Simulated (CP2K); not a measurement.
# GFN1-xTB run of CH3F2SSi (SMILES CS[Si](F)F)

Aim: the vertical electron affinity of CH3F2SSi at GFN1-xTB, from 2 runs. 

The results are computed with CP2K 2026.2.

3 further runs of the same task are left out: 1 that didn't finish, 2 set aside as unsound or not needed.

**1. The structure to begin with**

CH3F2SSi has 8 atoms, charge 0, and is taken as a doublet. SMILES: `CS[Si](F)F`. Geometry: relaxed at GFN2-xTB. This is one conformer, not always the lowest.

Bond lengths: C1–S2 1.822 Å, S2–Si3 2.154 Å, Si3–F4 1.612 Å, Si3–F5 1.612 Å, C1–H6 1.086 Å, C1–H7 1.085 Å, C1–H8 1.085 Å. Angles: C1–S2–Si3 98.3°, S2–Si3–F4 108.6°, S2–Si3–F5 108.4°, F4–Si3–F5 96.2°, S2–C1–H6 110.0°, S2–C1–H7 110.0°, S2–C1–H8 105.5°, H6–C1–H7 111.0°, H6–C1–H8 110.0°, H7–C1–H8 110.1°.

**2. Energy and gradient at GFN1-xTB**

molecule.xyz

```xyz
8

C     -0.836150    -0.245900     0.782170
S      0.941240    -0.592390     0.982920
Si     1.628070     0.204330    -0.896490
F      0.782060    -0.481520    -2.084620
F      1.013840     1.683300    -1.076390
H     -1.225240    -0.783030    -0.077300
H     -0.997200     0.822490     0.678710
H     -1.306620    -0.607280     1.690990
```

job.inp

```
&GLOBAL
  PROJECT job
  RUN_TYPE ENERGY_FORCE
  PRINT_LEVEL MEDIUM
&END GLOBAL

&FORCE_EVAL
  METHOD Quickstep
  &DFT
    CHARGE 0
    MULTIPLICITY 2
    UKS T
    &QS
      METHOD XTB
      EPS_DEFAULT 1.0E-10
      &XTB
        GFN_TYPE TBLITE
        &TBLITE
          METHOD GFN1
        &END TBLITE
        CHECK_ATOMIC_CHARGES F
      &END XTB
    &END QS
    # no periodic images
    &POISSON
      PERIODIC NONE
      POISSON_SOLVER ANALYTIC
    &END POISSON
    &SCF
      SCF_GUESS ATOMIC
      EPS_SCF 1.0E-07
      MAX_SCF 150
      ADDED_MOS 2
      &DIAGONALIZATION
        ALGORITHM STANDARD
      &END DIAGONALIZATION
      &MIXING
        METHOD DIRECT_P_MIXING
        ALPHA 0.4
      &END MIXING
      &SMEAR ON
        METHOD FERMI_DIRAC
        ELECTRONIC_TEMPERATURE [K] 300
      &END SMEAR
    &END SCF
    # extra output
    &PRINT
      &MOMENTS
        PERIODIC F
        REFERENCE COM
        MAX_MOMENT 1
      &END MOMENTS
      &MO ON
        ENERGIES T
        OCCUPATION_NUMBERS T
        NDIGITS 6
        &EACH
          QS_SCF 0
        &END EACH
        ADD_LAST NUMERIC
      &END MO
      &HIRSHFELD OFF
      &END HIRSHFELD
    &END PRINT
  &END DFT
  &SUBSYS
    &CELL
      ABC [angstrom] 12.9 12.5 13.8
      PERIODIC NONE
    &END CELL
    &TOPOLOGY
      COORD_FILE_NAME molecule.xyz
      COORD_FILE_FORMAT XYZ
      &CENTER_COORDINATES
      &END CENTER_COORDINATES
    &END TOPOLOGY
  &END SUBSYS
  &PRINT
    &FORCES ON
    &END FORCES
  &END PRINT
&END FORCE_EVAL
```

Run with:

```sh
$ OMP_NUM_THREADS=1 cp2k.psmp job.inp > job.out
```

Output:

```text
CP2K| version string:                                       CP2K version 2026.2
[...]
 GLOBAL| Method name                                                        CP2K
[...]
 GLOBAL| Run type                                                   ENERGY_FORCE
[...]
                             - Atoms:                                          8
[...]
                             - Spherical basis functions:                     36
[...]
 Number of electrons:                                                         16
[...]
  *** SCF run converged in    19 steps ***
[...]
  Fermi energy:                                                -0.34707027524192
[...]
 TB_DIPOLE| Moment [Debye]          0.60447491      -0.67823632       1.40649791
 TB_DIPOLE| Derivative [a.u.]       0.00000000       0.00000000       0.00000000
[...]
 ENERGY| Total FORCE_EVAL ( QS ) energy [hartree]            -19.686181348987766
 FORCES| Atomic forces [hartree/bohr]
 FORCES|   Atom     x               y               z               |f|
 FORCES|      1  9.61166129E-04 -7.70995283E-04  1.04473391E-03   1.61546990E-03
 FORCES|      2  6.65670079E-03  2.18214909E-03 -6.28864029E-03   9.41384282E-03
 FORCES|      3 -6.70834497E-03 -6.50762705E-04  2.57535759E-03   7.21511268E-03
 FORCES|      4  2.59759695E-03 -5.10852278E-03 -5.45609191E-04   5.75692664E-03
 FORCES|      5  3.45322250E-03  3.13375761E-03  3.42533458E-03   5.78602622E-03
 FORCES|      6 -2.87505200E-03  9.31396108E-04 -1.50693469E-04   3.02590998E-03
 FORCES|      7 -3.03311084E-03  3.13374641E-04 -4.80677502E-04   3.08691041E-03
 FORCES|      8 -1.05217855E-03 -3.03966855E-05  4.20194369E-04   1.13338739E-03
 FORCES| Sum     1.51354623E-16  4.07253441E-17 -6.55942314E-18
 FORCES| Total atomic force                                       1.56875115E-16
[...]
```

Run time: 1.2 s. Hardware: 1 thread of Intel Xeon Platinum 8488C (Sapphire Rapids), shared host; peak memory 0.19 GiB.

**3. The singlet anion**

molecule.xyz is that of step 2.

calc.inp

```
&global
  project calc
  run_type ENERGY_FORCE
  print_level MEDIUM
&end global
&force_eval
  method QS
  &dft
    charge -1
    multiplicity 1
    &qs
      method XTB
      eps_default 1.0E-10
      &xtb
        gfn_type TBLITE
        &tblite
          method GFN1
        &end tblite
        check_atomic_charges F
      &end xtb
    &end qs
    &poisson
      periodic NONE
      poisson_solver ANALYTIC
    &end poisson
    &scf
      scf_guess ATOMIC
      eps_scf 1.0E-07
      max_scf 150
      added_mos 2
      &diagonalization
        algorithm STANDARD
      &end diagonalization
      &mixing
        method DIRECT_P_MIXING
        alpha 0.4
      &end mixing
      &smear ON
        method FERMI_DIRAC
        electronic_temperature [K] 300
      &end smear
    &end scf
    &print
      &moments
        periodic F
        reference COM
        max_moment 1
      &end moments
      &mo ON
        energies T
        occupation_numbers T
        ndigits 6
        &each
          qs_scf 0
        &end each
        add_last NUMERIC
      &end mo
      &hirshfeld OFF
      &end hirshfeld
    &end print
  &end dft
  &subsys
    &cell
      abc [angstrom] 12.9 12.5 13.8
      periodic NONE
    &end cell
    &topology
      coord_file_name molecule.xyz
      coord_file_format XYZ
      &center_coordinates
      &end center_coordinates
    &end topology
  &end subsys
  &print
    &forces ON
    &end forces
  &end print
&end force_eval
```

Run with:

```sh
$ OMP_NUM_THREADS=1 cp2k.psmp -i calc.inp > calc.out 2>&1
```

Output:

```text
CP2K| version string:                                       CP2K version 2026.2
[...]
 GLOBAL| Method name                                                        CP2K
[...]
 GLOBAL| Run type                                                   ENERGY_FORCE
[...]
                             - Atoms:                                          8
[...]
                             - Spherical basis functions:                     36
[...]
 Number of electrons:                                                         32
[...]
  *** SCF run converged in    12 steps ***
[...]
  Fermi energy:                                                -0.02099834099831
[...]
 TB_DIPOLE| Moment [Debye]         -0.02730877      -0.78016554       1.75719396
 TB_DIPOLE| Derivative [a.u.]       0.00000000       0.00000000       0.00000000
[...]
 ENERGY| Total FORCE_EVAL ( QS ) energy [hartree]            -19.905893377174980
 FORCES| Atomic forces [hartree/bohr]
 FORCES|   Atom     x               y               z               |f|
 FORCES|      1  8.61686686E-04 -4.00848029E-03  7.66868740E-03   8.69592920E-03
 FORCES|      2 -6.75648673E-03  1.68223234E-03 -1.77101682E-03   7.18446373E-03
 FORCES|      3  5.54405611E-02 -7.36071589E-03  2.40160401E-03   5.59786000E-02
 FORCES|      4 -1.98196954E-02 -1.26365959E-02 -1.19049780E-02   2.63482900E-02
 FORCES|      5 -1.61311691E-02  2.02333402E-02  3.69315212E-03   2.61388991E-02
 FORCES|      6 -3.64112614E-03  5.50558261E-04 -1.21162988E-03   3.87672038E-03
 FORCES|      7 -3.52143062E-03  1.53173691E-03 -8.24162250E-04   3.92758641E-03
 FORCES|      8 -6.43233976E-03  7.92435737E-06  1.94834342E-03   6.72094485E-03
 FORCES| Sum    -8.15320034E-17  1.43834665E-16  2.51534904E-17
 FORCES| Total atomic force                                       1.67238083E-16
[...]
```

Run time: 1.1 s. Hardware: 1 thread of Intel Xeon Platinum 8488C (Sapphire Rapids), shared host; peak memory 0.19 GiB.

**4. Summary of results**

Level: GFN1-xTB.

```
                                                   quantity         value
                             doublet CH3F2SSi: total energy  -19.68618 Eh
doublet CH3F2SSi: dipole moment (from atomic charges alone)        1.67 D
       doublet CH3F2SSi: HOMO energy (highest over α and β)      -9.68 eV
        doublet CH3F2SSi: LUMO energy (lowest over α and β)      -9.21 eV
                 doublet CH3F2SSi: largest force on an atom    0.484 eV/Å
                                singlet anion: total energy  -19.90589 Eh
                                 singlet anion: HOMO energy      -2.98 eV
                                 singlet anion: LUMO energy       0.31 eV
                               singlet anion: HOMO–LUMO gap       3.28 eV
                    singlet anion: largest force on an atom    2.879 eV/Å
          vertical electron affinity (to the singlet anion)      5.979 eV
```

What this shows: At fixed nuclei the extra electron is bound by 5.98 eV (138 kcal/mol). The largest force (doublet CH3F2SSi) is 0.48 eV/Å: the shape isn't a stationary point for this species at this level. A minimal valence basis can't be trusted even for the sign of an electron affinity. xTB total energies overstate such differences by several eV unless an empirical shift is taken off; none is applied here. The dipole (doublet CH3F2SSi) comes from point charges on the atoms alone, without atomic dipoles, so it is partial.
